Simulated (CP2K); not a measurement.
# GeBrCl (SMILES [Cl][Ge][Br]) at MNDO

Aim: the vertical ionisation energy of GeBrCl at MNDO, from 2 runs. 

The calculation is run with CP2K 2026.2.

## 1. The molecule

The species is GeBrCl (3 atoms), meant as a singlet with charge 0. SMILES: `[Cl][Ge][Br]`. The coordinates come from a PBE0-D4/def2-TZVP relaxation.

Bond lengths: Cl1–Ge2 2.181 Å, Ge2–Br3 2.342 Å. Angles: Cl1–Ge2–Br3 100.5°.

## 2. A single-point energy at MNDO

File molecule.xyz:

```xyz
3

Cl     0.416900     1.650900     0.399000
Ge    -0.850800     0.093400    -0.452200
Br     0.423000    -1.809000     0.040000
```

File run.inp:

```
&GLOBAL
  PROJECT_NAME run
  RUN_TYPE ENERGY
  PRINT_LEVEL MEDIUM
&END GLOBAL
&FORCE_EVAL
  METHOD QUICKSTEP
  &DFT
    &QS
      METHOD MNDO
      EPS_DEFAULT 1.0E-10
      &SE
        &COULOMB
          CUTOFF [angstrom] 50
          RC_RANGE [angstrom] 0
        &END COULOMB
        &EXCHANGE
          CUTOFF [angstrom] 50
          RC_RANGE [angstrom] 0
        &END EXCHANGE
      &END SE
    &END QS
    &POISSON
      PERIODIC NONE
      POISSON_SOLVER ANALYTIC
    &END POISSON
    &SCF
      SCF_GUESS ATOMIC
      EPS_SCF 1.0E-06
      MAX_SCF 150
      ADDED_MOS 8
      &DIAGONALIZATION
        ALGORITHM STANDARD
      &END DIAGONALIZATION
      &MIXING
        METHOD DIRECT_P_MIXING
        ALPHA 0.4
      &END MIXING
    &END SCF
    &PRINT
      &MOMENTS
        PERIODIC F
        REFERENCE COM
        MAX_MOMENT 1
      &END MOMENTS
      &MO ON
        ENERGIES T
        OCCUPATION_NUMBERS T
        NDIGITS 6
        &EACH
          QS_SCF 0
        &END EACH
        ADD_LAST NUMERIC
      &END MO
      &HIRSHFELD OFF
      &END HIRSHFELD
    &END PRINT
  &END DFT
  &SUBSYS
    &CELL
      ABC 11.3 13.5 10.9
      PERIODIC NONE
    &END CELL
    &TOPOLOGY
      COORD_FILE_NAME molecule.xyz
      COORD_FILE_FORMAT XYZ
      &CENTER_COORDINATES
      &END CENTER_COORDINATES
    &END TOPOLOGY
  &END SUBSYS
&END FORCE_EVAL
```

The run is started by

```bash
$ OMP_NUM_THREADS=1 cp2k.psmp -i run.inp -o run.out
```

Log, cut to the lines that bear on the results:

```text
CP2K| version string:                                       CP2K version 2026.2
[...]
 GLOBAL| Method name                                                        CP2K
[...]
 GLOBAL| Run type                                                         ENERGY
[...]
 *** WARNING in qs_environment.F:2210 :: More added MOs requested than     ***
 *** available. The full set of unoccupied MOs will be used. Use           ***
 *** 'ADDED_MOS -1' to always use all available MOs and to get rid of this ***
[...]
                             - Atoms:                                          3
[...]
                             - Spherical basis functions:                     12
[...]
 Number of electrons:                                                         18
[...]
     1 P_Mix/Diag. 0.40E+00    0.0     0.97152959       -27.4669508978 -2.75E+01
[...]
    17 DIIS/Diag.  0.93E-07    0.0     0.00000020       -28.7914139595 -2.79E-12
  *** SCF run converged in    17 steps ***
  Core-core repulsion energy [eV]:                            514.79951528162860
  Core Hamiltonian energy [eV]:                             -1355.17047848565221
  Two-electron integral energy [eV]:                          113.83349235588044
  Electronic energy [eV]:                                   -1298.25373230771197
  Total energy [eV]:                                         -783.45421702608348
  Atomic reference energy [eV]:                               782.34562057971618
  Heat of formation [kcal/mol]:                               -25.56484340322390
[...]
 SE_DIPOLE| Moment [Debye]          4.75866363      -0.99098475       2.47921217
 SE_DIPOLE| Derivative [a.u.]       0.00000000       0.00000000       0.00000000
 ENERGY| Total FORCE_EVAL ( QS ) energy [hartree]            -28.791413959540996
[...]
```

Wall time 0.22 s (1 thread of Arm Neoverse V2, shared host).

## 3. The doublet cation at the same level

molecule.xyz is that of step 2.

File mol.inp:

```
&GLOBAL
   PROJECT_NAME mol
   RUN_TYPE ENERGY
   PRINT_LEVEL MEDIUM
&END

&FORCE_EVAL
   METHOD QUICKSTEP
   &DFT
      CHARGE 1
      MULTIPLICITY 2
      UKS T
      # Quickstep
      &QS
         METHOD MNDO
         EPS_DEFAULT 1.0E-10
         &SE
            &COULOMB
               CUTOFF [angstrom] 50
               RC_RANGE [angstrom] 0
            &END
            &EXCHANGE
               CUTOFF [angstrom] 50
               RC_RANGE [angstrom] 0
            &END
         &END
      &END
      &POISSON
         PERIODIC NONE
         POISSON_SOLVER ANALYTIC
      &END
      # self-consistent field
      &SCF
         SCF_GUESS ATOMIC
         EPS_SCF 1.0E-06
         MAX_SCF 150
         ADDED_MOS 4
         &DIAGONALIZATION
            ALGORITHM STANDARD
         &END
         &MIXING
            METHOD DIRECT_P_MIXING
            ALPHA 0.4
         &END
      &END
      &PRINT
         &MOMENTS
            PERIODIC F
            REFERENCE COM
            MAX_MOMENT 1
         &END
         &MO ON
            ENERGIES T
            OCCUPATION_NUMBERS T
            NDIGITS 6
            &EACH
               QS_SCF 0
            &END
            ADD_LAST NUMERIC
         &END
         &HIRSHFELD OFF
         &END
      &END
   &END
   # atoms, cell and kinds
   &SUBSYS
      # vacuum box
      &CELL
         ABC 11.3 13.5 10.9
         PERIODIC NONE
      &END
      &TOPOLOGY
         COORD_FILE_NAME molecule.xyz
         COORD_FILE_FORMAT XYZ
         &CENTER_COORDINATES
         &END
      &END
   &END
&END
```

The run is started by

```bash
$ OMP_NUM_THREADS=1 cp2k.psmp mol.inp > mol.out
```

Log, cut to the lines that bear on the results:

```text
CP2K| version string:                                       CP2K version 2026.2
[...]
 GLOBAL| Method name                                                        CP2K
[...]
 GLOBAL| Run type                                                         ENERGY
[...]
 *** WARNING in qs_environment.F:2210 :: More added MOs requested than     ***
 *** available. The full set of unoccupied MOs will be used. Use           ***
 *** 'ADDED_MOS -1' to always use all available MOs and to get rid of this ***
[...]
                             - Atoms:                                          3
[...]
                             - Spherical basis functions:                     12
[...]
 Number of electrons:                                                          9
[...]
     1 P_Mix/Diag. 0.40E+00    0.0     0.51677012       -26.9148237877 -2.69E+01
[...]
    19 DIIS/Diag.  0.18E-06    0.0     0.00000072       -28.4515634023 -2.25E-11
  *** SCF run converged in    19 steps ***
  Core-core repulsion energy [eV]:                            514.79951528162860
  Core Hamiltonian energy [eV]:                             -1298.26968109685777
  Two-electron integral energy [eV]:                           18.52750551244464
  Electronic energy [eV]:                                   -1289.00592834063536
  Total energy [eV]:                                         -774.20641305900676
  Atomic reference energy [eV]:                               782.34562057971618
  Heat of formation [kcal/mol]:                               187.69459921607813
[...]
 SE_DIPOLE| Moment [Debye]          7.13513422      -2.43528930       3.61790824
 SE_DIPOLE| Derivative [a.u.]       0.00000000       0.00000000       0.00000000
 ENERGY| Total FORCE_EVAL ( QS ) energy [hartree]            -28.451563402295321
[...]
```

Run time: 0.24 s. Hardware: 1 thread of Arm Neoverse V2, shared host.

## 4. Results

Level: MNDO.

| quantity | value |
| --- | --- |
| singlet GeBrCl: total energy | -28.79141 Eh |
| singlet GeBrCl: dipole moment | 5.46 D |
| singlet GeBrCl: HOMO energy | -9.57 eV |
| singlet GeBrCl: LUMO energy | -1.22 eV |
| singlet GeBrCl: HOMO–LUMO gap | 8.35 eV |
| singlet GeBrCl: heat of formation | -25.6 kcal/mol |
| doublet cation: total energy | -28.45156 Eh |
| doublet cation: HOMO energy (highest over α and β) | -16.84 eV |
| doublet cation: LUMO energy (lowest over α and β) | -8.90 eV |
| doublet cation: heat of formation | 187.7 kcal/mol |
| vertical ionisation energy (to the doublet cation) | 9.248 eV |

Removing an electron at fixed nuclei costs 9.25 eV (892 kJ/mol). Mulliken charges (singlet GeBrCl) run from -0.60 on Br3 to +1.20 on Ge2.
